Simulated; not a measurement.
# A bilayer with Bi on InP, the upper one turned by 180 degrees about the normal: two sheets slid over each other

Aim: map the energy of a bilayer with Bi on InP, the upper one turned by 180 degrees about the normal (4 atoms in the cell) over two coordinates, and find its wells, ridges and stiffness.

Method: DFT PBE+D3(BJ), scalar-relativistic, plane waves, PAW.

6 further runs of the same task are left out: 6 set aside as unsound or not needed.

### 1 Starting point

Symmetry: P3m1, No. 156, trigonal system. Conventional cell: a = 4.241 Å, b = 4.241 Å, c = 19.752 Å, α = 90.00°, β = 90.00°, γ = 120.00°. Around In (site symmetry 3m) lie 3 P at 2.50 Å. P (site symmetry 3m) has 3 In at 2.50 Å as nearest neighbours. Bi (site symmetry 3m) has 3 Bi at 3.01 Å as nearest neighbours.

Coordinates:

```
CELL_PARAMETERS angstrom
4.24118 0.00000 0.00000
-2.12059 3.67297 0.00000
0.00000 0.00000 19.75159
ATOMIC_POSITIONS crystal
In 0.33333 0.66665 0.25336
P 0.66667 0.33333 0.22783
Bi 0.66667 0.33333 0.54940
Bi 0.33333 0.66665 0.46094
```

### 2 The grid

Atoms count from 1 in the order of the input.

The upper layer of a bilayer is slid over the lower one; relaxed at each slide: nothing; the origin of the map has Bi4 above In1; the distance between the facing planes is held at 4.10 Å.

- slide of the upper layer along the first cell vector, from Bi4 above In1: 9 values from 0.000 to 0.889, periodic
- slide of the upper layer along the second cell vector, from Bi4 above In1: 9 values from 0.000 to 0.889, periodic

Nothing else is relaxed. Points are written as (first, second).

The two vectors of the plane (Å): (4.241, 0.000, 0.000); (-2.121, 3.673, 0.000).

Of the runs on the grid, 8 are shown in the steps below; the others differ only in the two coordinates.

### 3 The run at (2/9, 4/9) of the map's two axes

The input, input.yaml:

```yaml
crystal:
  lattice:
    - [4.2411826095, 0.0, 0.0]
    - [-2.1205913047, 3.6729718819, 0.0]
    - [0.0, 0.0, 19.7515892275]
  atoms:
    - { symbol: In, position: [0.3333333333, 0.6666666667, 0.2533586913] }
    - { symbol: P, position: [0.6666666667, 0.3333333333, 0.2278297684] }
    - { symbol: Bi, position: [0.8888888889, 0.7777777778, 0.5494033469] }
    - { symbol: Bi, position: [0.5555555556, 1.1111111111, 0.4609369247] }
basis:
  ecutwfc: 420
kpoints:
  mp_grid: { grid: [9, 9, 1] }
hamiltonian:
  xc: pbe
  pseudopotentials: { kind: paw, paw: { folder: soft_1 } }
  dispersion: d3bj
scf:
  occupations: { method: gaussian, width: 0.05 }
output:
  forces: true
  eigenvalues: true
efield:
  axis: 3
  dipole_correction: true
  ramp_width: 0.04
```

Command:

```bash
$ dft run input.yaml --threads 1 --pin off --max-ram 3072MiB --backend cpu --events-out ev --progress --plain --runs-dir out
```

The log of the run (excerpt; [...] marks lines left out):

```text
Warning: RAYON_NUM_THREADS=1 ignored (pool sized by the plan → 1); use --threads N
[...]
Pseudopotentials: kind: paw
Pseudopotential: In, paw, valence charge 13, recommended cutoff 420 eV (normal), <dir>
Pseudopotential: P, paw, valence charge 5, recommended cutoff 420 eV (normal), <dir>
Pseudopotential: Bi, paw, valence charge 15, recommended cutoff 420 eV (normal), <dir>
Functional definition: PBE
[...]
Crystal: 4 atoms, lattice volume = 307.685 Å³
Basis set: ecut = 420 eV, 5965 PW (Γ), exchange–correlation on 60×60×270 points (8 copies of the dense FFT grid, shifted against one another)
Bands: 29, of which v1, the nominal top of the filled ones, is band 24 counted from 1 (23 counted from 0)
Symmetry: 2 space group operations
Space group: Cm (ITA 8), of the structure as read, at distance tolerance 6.8e-5 Å
k-points: 25 of 81 (time reversal used)
[...]
SCF iter   1: F=—  HF=-31153.049064 eV  |F-HF|=—  |Δ(HF+E_count)|=         —  Δρ=1.92e-2  dr2=2.74e0  ethr=3.10e-3  p=0.000 e·Å  D=1.72e-7 V/Å  ΔV_dip=-0.00 eV  dr2_dipole=2.12e-1  V_vac-E_F(+/−)=4.91/4.91 eV  ⟨swp⟩=8.6  Hψ=3879  notcnv=0
[...]
SCF iter  10: F=-31152.359720 eV  HF=-31152.359720 eV  |F-HF|=8.66e-9  |Δ(HF+E_count)|=   1.82e-7  Δρ=2.55e-6  dr2=3.22e-8  ethr=2.08e-10  p=0.078 e·Å  D=4.56e-2 V/Å  ΔV_dip=-0.90 eV  dr2_dipole=8.75e-9  V_vac-E_F(+/−)=3.87/4.77 eV  ⟨swp⟩=13.6  Hψ=3669  notcnv=0
[...]
SCF converged after 10 iterations
Free energy (F): -31152.359720 eV
[...]
E sigma→0 (E₀):  -31152.359703 eV
Entropy (-TS):   -0.000034 eV (-0.008 meV/atom)
Fermi energy:    0.903587 eV
Dipole field:    D = 0.045696 V/Å  (p = 0.077701 e·Å, saw-weighted, corrected)
Work function:   Φ+ = 3.8709 eV   Φ− = 4.7735 eV
Levels:          The Fermi level and band energies are counted from a zero that moves with the ramp; work functions are not
[...]
--- Forces (eV/Å), atoms counted from 1 ---
  atom   1  In     0.00000000     0.00092573     0.06770948
  atom   2  P      0.00000000     0.02395546     0.05643164
  atom   3  Bi    -0.00000000    -0.01031217     0.12823113
  atom   4  Bi    -0.00000000    -0.01457100    -0.25245761
[...]
--- Band table (eV; the first three rows and the last of 25) ---
[...]
```

Run time: 41 s. Hardware: 1 thread of Arm Neoverse N1, shared host; peak memory 0.51 GiB.

### 4 Grid point (6/9, 2/9) of the map's two axes

Edit input.yaml of step 3 so:

```diff
@@ -8,4 +8,4 @@
     - { symbol: P, position: [0.6666666667, 0.3333333333, 0.2278297684] }
-    - { symbol: Bi, position: [0.8888888889, 0.7777777778, 0.5494033469] }
-    - { symbol: Bi, position: [0.5555555556, 1.1111111111, 0.4609369247] }
+    - { symbol: Bi, position: [1.3333333333, 0.5555555556, 0.5494033469] }
+    - { symbol: Bi, position: [1.0, 0.8888888889, 0.4609369247] }
 basis:
```

Command:

```bash
$ dft run input.yaml --threads 1 --pin off --max-ram 3072MiB --backend cpu --events-out ev --progress --plain --runs-dir out
```

The log of the run (excerpt; [...] marks lines left out):

```text
[...]
SCF converged after 11 iterations
Free energy (F): -31152.366202 eV
[...]
E sigma→0 (E₀):  -31152.366183 eV
Entropy (-TS):   -0.000037 eV (-0.009 meV/atom)
Fermi energy:    0.901566 eV
Dipole field:    D = 0.045790 V/Å  (p = 0.077860 e·Å, saw-weighted, corrected)
Work function:   Φ+ = 3.8669 eV   Φ− = 4.7713 eV
Levels:          The Fermi level and band energies are counted from a zero that moves with the ramp; work functions are not
[...]
--- Forces (eV/Å), atoms counted from 1 ---
  atom   1  In    -0.00246379     0.00322451     0.07137353
  atom   2  P     -0.00164334    -0.00334449     0.07353172
  atom   3  Bi     0.00102338     0.00148560     0.10838211
  atom   4  Bi     0.00308370    -0.00136536    -0.25329320
[...]
--- Band table (eV; the first three rows and the last of 41) ---
[...]
```

Run time: 72 s. Hardware: 1 thread of Arm Neoverse N1, shared host; peak memory 0.59 GiB.

### 5 Point (4/9, 8/9) of the map's two axes

Edit input.yaml of step 4 so:

```diff
@@ -8,4 +8,4 @@
     - { symbol: P, position: [0.6666666667, 0.3333333333, 0.2278297684] }
-    - { symbol: Bi, position: [1.3333333333, 0.5555555556, 0.5494033469] }
-    - { symbol: Bi, position: [1.0, 0.8888888889, 0.4609369247] }
+    - { symbol: Bi, position: [1.1111111111, 1.2222222222, 0.5494033469] }
+    - { symbol: Bi, position: [0.7777777778, 1.5555555556, 0.4609369247] }
 basis:
```

Command:

```bash
$ dft run input.yaml --threads 1 --pin off --max-ram 3072MiB --backend cpu --events-out ev --progress --plain --runs-dir out
```

The log of the run (excerpt; [...] marks lines left out):

```text
Warning: RAYON_NUM_THREADS=1 ignored (pool sized by the plan → 1); use --threads N
[...]
[... 5 set-up lines as earlier in the session ...]
[...]
Crystal: 4 atoms, lattice volume = 307.685 Å³
Basis set: ecut = 420 eV, 5965 PW (Γ), exchange–correlation on 60×60×270 points (8 copies of the dense FFT grid, shifted against one another)
Bands: 29, of which v1, the nominal top of the filled ones, is band 24 counted from 1 (23 counted from 0)
[... 2 set-up lines as earlier in the session ...]
k-points: 25 of 81 (time reversal used)
[...]
SCF iter  10: F=-31152.356001 eV  HF=-31152.356001 eV  |F-HF|=8.88e-8  |Δ(HF+E_count)|=   2.01e-7  Δρ=2.65e-6  dr2=8.24e-8  ethr=2.08e-10  p=0.074 e·Å  D=4.38e-2 V/Å  ΔV_dip=-0.86 eV  dr2_dipole=2.46e-8  V_vac-E_F(+/−)=3.89/4.75 eV  ⟨swp⟩=12.8  Hψ=4075  notcnv=0
[...]
SCF converged after 10 iterations
Free energy (F): -31152.356001 eV
[...]
E sigma→0 (E₀):  -31152.355941 eV
Entropy (-TS):   -0.000120 eV (-0.030 meV/atom)
Fermi energy:    0.903273 eV
Dipole field:    D = 0.043925 V/Å  (p = 0.074689 e·Å, saw-weighted, corrected)
Work function:   Φ+ = 3.8888 eV   Φ− = 4.7564 eV
Levels:          The Fermi level and band energies are counted from a zero that moves with the ramp; work functions are not
[...]
--- Forces (eV/Å), atoms counted from 1 ---
  atom   1  In     0.00000000     0.00405114     0.05861384
  atom   2  P     -0.00000000    -0.01702151     0.05764210
  atom   3  Bi     0.00000000     0.00993055     0.13117486
  atom   4  Bi     0.00000000     0.00304249    -0.24752536
[...]
--- Band table (eV; the first three rows and the last of 25) ---
[...]
```

It took 42 s on 1 thread of Arm Neoverse N1, shared host; peak memory 0.51 GiB.

### 6 The run at (1/9, 2/9) of the map's two axes

Edit input.yaml of step 5 so:

```diff
@@ -8,4 +8,4 @@
     - { symbol: P, position: [0.6666666667, 0.3333333333, 0.2278297684] }
-    - { symbol: Bi, position: [1.1111111111, 1.2222222222, 0.5494033469] }
-    - { symbol: Bi, position: [0.7777777778, 1.5555555556, 0.4609369247] }
+    - { symbol: Bi, position: [0.7777777778, 0.5555555556, 0.5494033469] }
+    - { symbol: Bi, position: [0.4444444444, 0.8888888889, 0.4609369247] }
 basis:
```

Command:

```bash
$ dft run input.yaml --threads 1 --pin off --max-ram 3072MiB --backend cpu --events-out ev --progress --plain --runs-dir out
```

The log of the run (excerpt; [...] marks lines left out):

```text
[...]
SCF converged after 11 iterations
Free energy (F): -31152.382101 eV
[...]
E sigma→0 (E₀):  -31152.382101 eV
Fermi energy:    0.897008 eV
Dipole field:    D = 0.054818 V/Å  (p = 0.093212 e·Å, saw-weighted, corrected)
Work function:   Φ+ = 3.7839 eV   Φ− = 4.8667 eV
Levels:          The Fermi level and band energies are counted from a zero that moves with the ramp; work functions are not
[...]
--- Forces (eV/Å), atoms counted from 1 ---
  atom   1  In     0.00000000     0.00294109     0.10926974
  atom   2  P      0.00000000     0.02135292     0.06384476
  atom   3  Bi    -0.00000000    -0.00994433     0.10060058
  atom   4  Bi    -0.00000000    -0.01435098    -0.27370685
[...]
--- Band table (eV; the first three rows and the last of 25) ---
[...]
```

Wall time 58 s (1 thread of Arm Neoverse N1, shared host); peak memory 0.52 GiB.

### 7 Point (2/9, 1/9) of the map's two axes

Edit input.yaml of step 6 so:

```diff
@@ -8,4 +8,4 @@
     - { symbol: P, position: [0.6666666667, 0.3333333333, 0.2278297684] }
-    - { symbol: Bi, position: [0.7777777778, 0.5555555556, 0.5494033469] }
-    - { symbol: Bi, position: [0.4444444444, 0.8888888889, 0.4609369247] }
+    - { symbol: Bi, position: [0.8888888889, 0.4444444444, 0.5494033469] }
+    - { symbol: Bi, position: [0.5555555556, 0.7777777778, 0.4609369247] }
 basis:
@@ -23,2 +23,6 @@
   eigenvalues: true
+  write_density: true
+  write_potential: true
+  elf: true
+  volumetric_format: npy
 efield:
```

Command:

```bash
$ dft run input.yaml --threads 1 --pin off --max-ram 3072MiB --backend cpu --events-out ev --progress --plain --runs-dir out
```

The log of the run (excerpt; [...] marks lines left out):

```text
Warning: RAYON_NUM_THREADS=1 ignored (pool sized by the plan → 1); use --threads N
[...]
[... 5 set-up lines as earlier in the session ...]
[...]
Crystal: 4 atoms, lattice volume = 307.685 Å³
Basis set: ecut = 420 eV, 5965 PW (Γ), exchange–correlation on 60×60×270 points (8 copies of the dense FFT grid, shifted against one another)
Bands: 29, of which v1, the nominal top of the filled ones, is band 24 counted from 1 (23 counted from 0)
[... 2 set-up lines as earlier in the session ...]
k-points: 25 of 81 (time reversal used)
[...]
WARN: The output density's exchange-correlation potential varies sharply where the density is thin. Do not read a vacuum level from v_tot or v_xc, or from such a field of the output density. On a cell that repeats whose density bears no net charge and no dipole along the vacuum's axis use [...]
SCF converged after 10 iterations
Free energy (F): -31152.383787 eV
[...]
E sigma→0 (E₀):  -31152.383787 eV
Fermi energy:    0.895988 eV
Dipole field:    D = 0.055151 V/Å  (p = 0.093777 e·Å, saw-weighted, corrected)
Work function:   Φ+ = 3.7810 eV   Φ− = 4.8704 eV
Levels:          The Fermi level and band energies are counted from a zero that moves with the ramp; work functions are not
[...]
--- Forces (eV/Å), atoms counted from 1 ---
  atom   1  In     0.00533161     0.00307821     0.11125040
  atom   2  P      0.01062310     0.00613325     0.06631867
  atom   3  Bi    -0.00529995    -0.00305993     0.09675854
  atom   4  Bi    -0.01065637    -0.00615246    -0.27439443
[...]
--- Band table (eV; the first three rows and the last of 25) ---
[...]
```

Wall time 55 s (1 thread of Arm Neoverse N1, shared host); peak memory 0.52 GiB.

Axes a, b and c in the maps are those of this run's conventional cell (a, b, c = 7.346, 4.241, 19.752 Å).

Density in a lattice plane of the grid's cell (edges 7.35 and 19.75 Å, at 0.000 of the third edge), which holds In and P and Bi.

Ten even steps from '0' (0.00 e/Å³) to '9' (7.65 e/Å³):
```
00000000
00000000
00000000
00000000
00490000
00000000
00000000
00000000
02800000
00200000
00007600
00000000
00000000
00000000
00000000
00000000
00000000
00000000
00000000
00000000
```
Columns run along the first of these edges and rows up along the second, over one cell in 8 and 20 even steps from the bottom left corner. Atoms in the plane (fractional): In at (0.33, 0.75), P at (0.67, 0.77), Bi at (0.56, 0.45), Bi at (0.22, 0.54).

ELF in the same plane.

Ten even steps from '0' (0.00) to '9' (0.83):
```
00000000
00000320
00004981
00228993
02105583
01234761
00100000
27660000
34152210
24464430
12251240
00056650
00027720
00001100
00000000
00000000
00000000
00000000
00000000
00000000
```
Columns run along the first of these edges and rows up along the second, over one cell in 8 and 20 even steps from the bottom left corner. Atoms in the plane (fractional): In at (0.33, 0.75), P at (0.67, 0.77), Bi at (0.56, 0.45), Bi at (0.22, 0.54).

Both are smooth fields of the valence electrons: close to the nuclei they are not physical.

The highest ELF values outside the cores: 0.93 beside P, off the lines to its neighbours, 0.8 Å from P; 0.88 on the P–In line, 0.9 Å from P; 0.69 outside the outer layer, 1.7 Å from Bi.

(Continued in part 2 of 2.)
